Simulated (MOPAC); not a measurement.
# CH4FO2Si (SMILES CO[Si](O)F) at AM1

What is the vertical ionisation energy of CH4FO2Si at AM1? 

The calculation is run with MOPAC 23.2.5.

13 further runs of the same task are left out: 13 set aside as unsound or not needed.

## (1) The structure to begin with

CH4FO2Si: 9 atoms, total charge 0, spin state doublet. SMILES: `CO[Si](O)F`. The shape was relaxed beforehand at AM1. This is one conformer, not always the lowest.

Bond lengths: C1–O2 1.391 Å, O2–Si3 1.754 Å, Si3–O4 1.740 Å, Si3–F5 1.606 Å, C1–H6 1.123 Å, C1–H7 1.122 Å, C1–H8 1.121 Å, O4–H9 0.950 Å. Some angles: C1–O2–Si3 119.1°, O2–Si3–O4 102.3°, O2–Si3–F5 110.5°, O4–Si3–F5 109.9°, O2–C1–H6 107.1°, O2–C1–H7 109.7°, O2–C1–H8 111.7°, Si3–O4–H9 115.9°, H6–C1–H7 109.2°, H6–C1–H8 109.4°.

## (2) Vibrational wavenumbers at AM1

run.mop

```
AM1 DOUBLET THERMO FORCE AUX(PRECISION=6) T=10M THREADS=1
CH4FO2Si

C -1.405468 1 -0.108622 1 0.209512 1
O -0.126902 1 -0.632037 1 0.048546 1
Si 1.260152 1 0.402144 1 0.337441 1
O 2.450702 1 -0.263526 1 -0.742308 1
F 0.929157 1 1.916542 1 -0.080784 1
H -2.059240 1 -0.590539 1 -0.565560 1
H -1.793889 1 -0.366152 1 1.230659 1
H -1.417865 1 1.003780 1 0.068952 1
H 2.154296 1 -0.975210 1 -1.298173 1
```

Run with:

```
mopac run.mop
```

run.out:

```text
MOPAC v23.2.5
AM1 CALCULATION RESULTS
[...]
           Empirical Formula: C H4 O2 Si F  =     9 atoms
      MOLECULAR POINT GROUP   :   C1
[...]
 DIPOLE           X         Y         Z       TOTAL
 POINT-CHG.    -0.633     0.343     2.909     2.997
 HYBRID        -0.589    -0.713    -1.450     1.720
 SUM           -1.222    -0.369     1.459     1.939
          GRADIENT NORM =   0.09888
[...]
          ZERO POINT ENERGY      37.056 KCAL/MOL
[...]
 FREQUENCY            31.00         C 1 -- O 2         +24.5% (999.0%)      0.0%
[...]
 FREQUENCY            86.05         C 1 -- H 7         +33.2% (683.6%)      0.0%
[...]
 FREQUENCY          3036.17         C 1 -- H 7         +59.1% ( 79.4%)     99.1%
[...]
 FREQUENCY          3043.75         C 1 -- H 6         +52.3% ( 74.7%)     99.2%
[...]
 FREQUENCY          3125.84         C 1 -- H 6         +44.6% ( 64.5%)     97.6%
[...]
 FREQUENCY          3575.43         O 4 -- H 9         +99.6% (100.0%)     99.9%
[...]
   TEMP. (K)   PARTITION FUNCTION   H.O.F.    ENTHALPY  HEAT CAPACITY ENTROPY
                                   KCAL/MOL   CAL/MOLE    CAL/K/MOL  CAL/K/MOL
 298.00  VIB.     0.2177D+03                  2857.3199    15.5687    20.2857
         ROT.     0.1320D+06                   888.2803     2.9808    26.4106
         INT.     0.2873D+08                  3745.6002    18.5495    46.6963
         TRA.     0.8970D+27                  1480.4672     4.9680    39.5668
         TOT.                     -219.699    5226.0673    23.5176    86.2631
 200.00  VIB.     0.3972D+02                  1485.6767    12.4662    14.7452
         ROT.     0.7256D+05                   596.1613     2.9808    25.2219
[...]
           FORCE CONSTANT IN CARTESIAN COORDINATES (Millidynes/A)
    ATOM   CHEMICAL       X               Y               Z
   NUMBER   SYMBOL  FORCE CONSTANT  FORCE CONSTANT  FORCE CONSTANT
      1       C        9.976229        8.025858        7.680268
      2       O       10.124134        4.120969        0.727282
      3      Si        7.334335        8.284729        4.239705
      4       O        3.439786        6.661037        1.992869
      5       F        2.568781        4.493119        2.514928
      6       H        1.408196        3.448249        2.010121
      7       H        1.491265        0.688574        4.612709
      8       H        1.621966        3.858743        1.343413
      9       H        0.497615        6.142195        1.068581
[...]
 * JOB ENDED NORMALLY *
[...]
```

Run time: 0.21 s. Hardware: 1 thread of Arm Neoverse N1, shared host.

## (3) The singlet cation: a single-point energy at AM1

ch4fo2si.mop

```
CHARGE=1 1SCF DISP SINGLET AM1 AUX(PRECISION=6) T=10M THREADS=1
energy of CH4FO2Si

C     -1.405468 +1    -0.108622 +1     0.209512 +1
O     -0.126902 +1    -0.632037 +1     0.048546 +1
Si     1.260152 +1     0.402144 +1     0.337441 +1
O      2.450702 +1    -0.263526 +1    -0.742308 +1
F      0.929157 +1     1.916542 +1    -0.080784 +1
H     -2.059240 +1    -0.590539 +1    -0.565560 +1
H     -1.793889 +1    -0.366152 +1     1.230659 +1
H     -1.417865 +1     1.003780 +1     0.068952 +1
H      2.154296 +1    -0.975210 +1    -1.298173 +1
```

Run with:

```
mopac ch4fo2si.mop
```

ch4fo2si.out:

```text
MOPAC v23.2.5
AM1 CALCULATION RESULTS
[...]
           Empirical Formula: C H4 O2 Si F  =     9 atoms
      MOLECULAR POINT GROUP   :   C1
[...]
     SCF FIELD WAS ACHIEVED
[...]
                              SUM =        -23.70958 KCAL/MOL = FINAL HEAT OF FORMATION
          TOTAL ENERGY            =      -1388.05376 EV
          ELECTRONIC ENERGY       =      -3642.38258 EV
          CORE-CORE REPULSION     =       2254.32882 EV
          COSMO AREA              =        118.87 SQUARE ANGSTROMS
          COSMO VOLUME            =        107.29 CUBIC ANGSTROMS
          IONIZATION POTENTIAL    =         16.468269 EV
          HOMO LUMO ENERGIES (EV) =        -16.468 -8.166
          NO. OF FILLED LEVELS    =         15
          MOLECULAR WEIGHT        =         95.1253         POINT GROUP:  C1
[...]
                             CARTESIAN COORDINATES
   1    C       -1.405468000    -0.108622000     0.209512000
   2    O       -0.126902000    -0.632037000     0.048546000
   3   Si        1.260152000     0.402144000     0.337441000
   4    O        2.450702000    -0.263526000    -0.742308000
   5    F        0.929157000     1.916542000    -0.080784000
   6    H       -2.059240000    -0.590539000    -0.565560000
   7    H       -1.793889000    -0.366152000     1.230659000
   8    H       -1.417865000     1.003780000     0.068952000
   9    H        2.154296000    -0.975210000    -1.298173000
           Empirical Formula: C H4 O2 Si F  =     9 atoms
      MOLECULAR POINT GROUP   :   C1
[...]
              NET ATOMIC CHARGES AND DIPOLE CONTRIBUTIONS
  ATOM NO.   TYPE          CHARGE      No. of ELECS.   s-Pop       p-Pop
    1          C          -0.081597        4.0816     1.24219     2.83941
    2          O          -0.496232        6.4962     1.86707     4.62916
    3         Si           1.815846        2.1842     0.75216     1.43199
    4          O          -0.564962        6.5650     1.85164     4.71332
    5          F          -0.341970        7.3420     1.88264     5.45933
    6          H           0.163722        0.8363     0.83628
    7          H           0.114280        0.8857     0.88572
    8          H           0.080679        0.9193     0.91932
    9          H           0.310234        0.6898     0.68977
 DIPOLE           X         Y         Z       TOTAL
 POINT-CHG.     0.180    -0.678     3.276     3.351
 HYBRID         0.031     0.173     0.291     0.340
 SUM            0.210    -0.505     3.567     3.609
[...]
 * JOB ENDED NORMALLY *
[...]
```

It took 0.04 s on 1 thread of Arm Neoverse N1, shared host.

## (4) What came out

At AM1:

| quantity | value |
| --- | --- |
| run 2, AM1: heat of formation | -219.7 kcal/mol |
| run 2, AM1: lowest harmonic wavenumber | 31 cm⁻¹ |
| run 2, AM1: highest harmonic wavenumber | 3575 cm⁻¹ |
| run 2, AM1: zero-point energy | 155.0 kJ/mol |
| singlet cation: total energy | -51.01003 Eh |
| singlet cation: HOMO energy | -16.47 eV |
| singlet cation: LUMO energy | -8.17 eV |
| singlet cation: HOMO–LUMO gap | 8.30 eV |
| singlet cation: heat of formation | -23.7 kcal/mol |
| vertical ionisation energy (to the singlet cation) | 8.499 eV |

**Reading.** Removing an electron at fixed nuclei costs 8.50 eV (820 kJ/mol). Only the singlet of the ionised species was computed; a triplet could lie lower. All 21 modes (run 2, AM1) are real, so the shape is a minimum at this level.
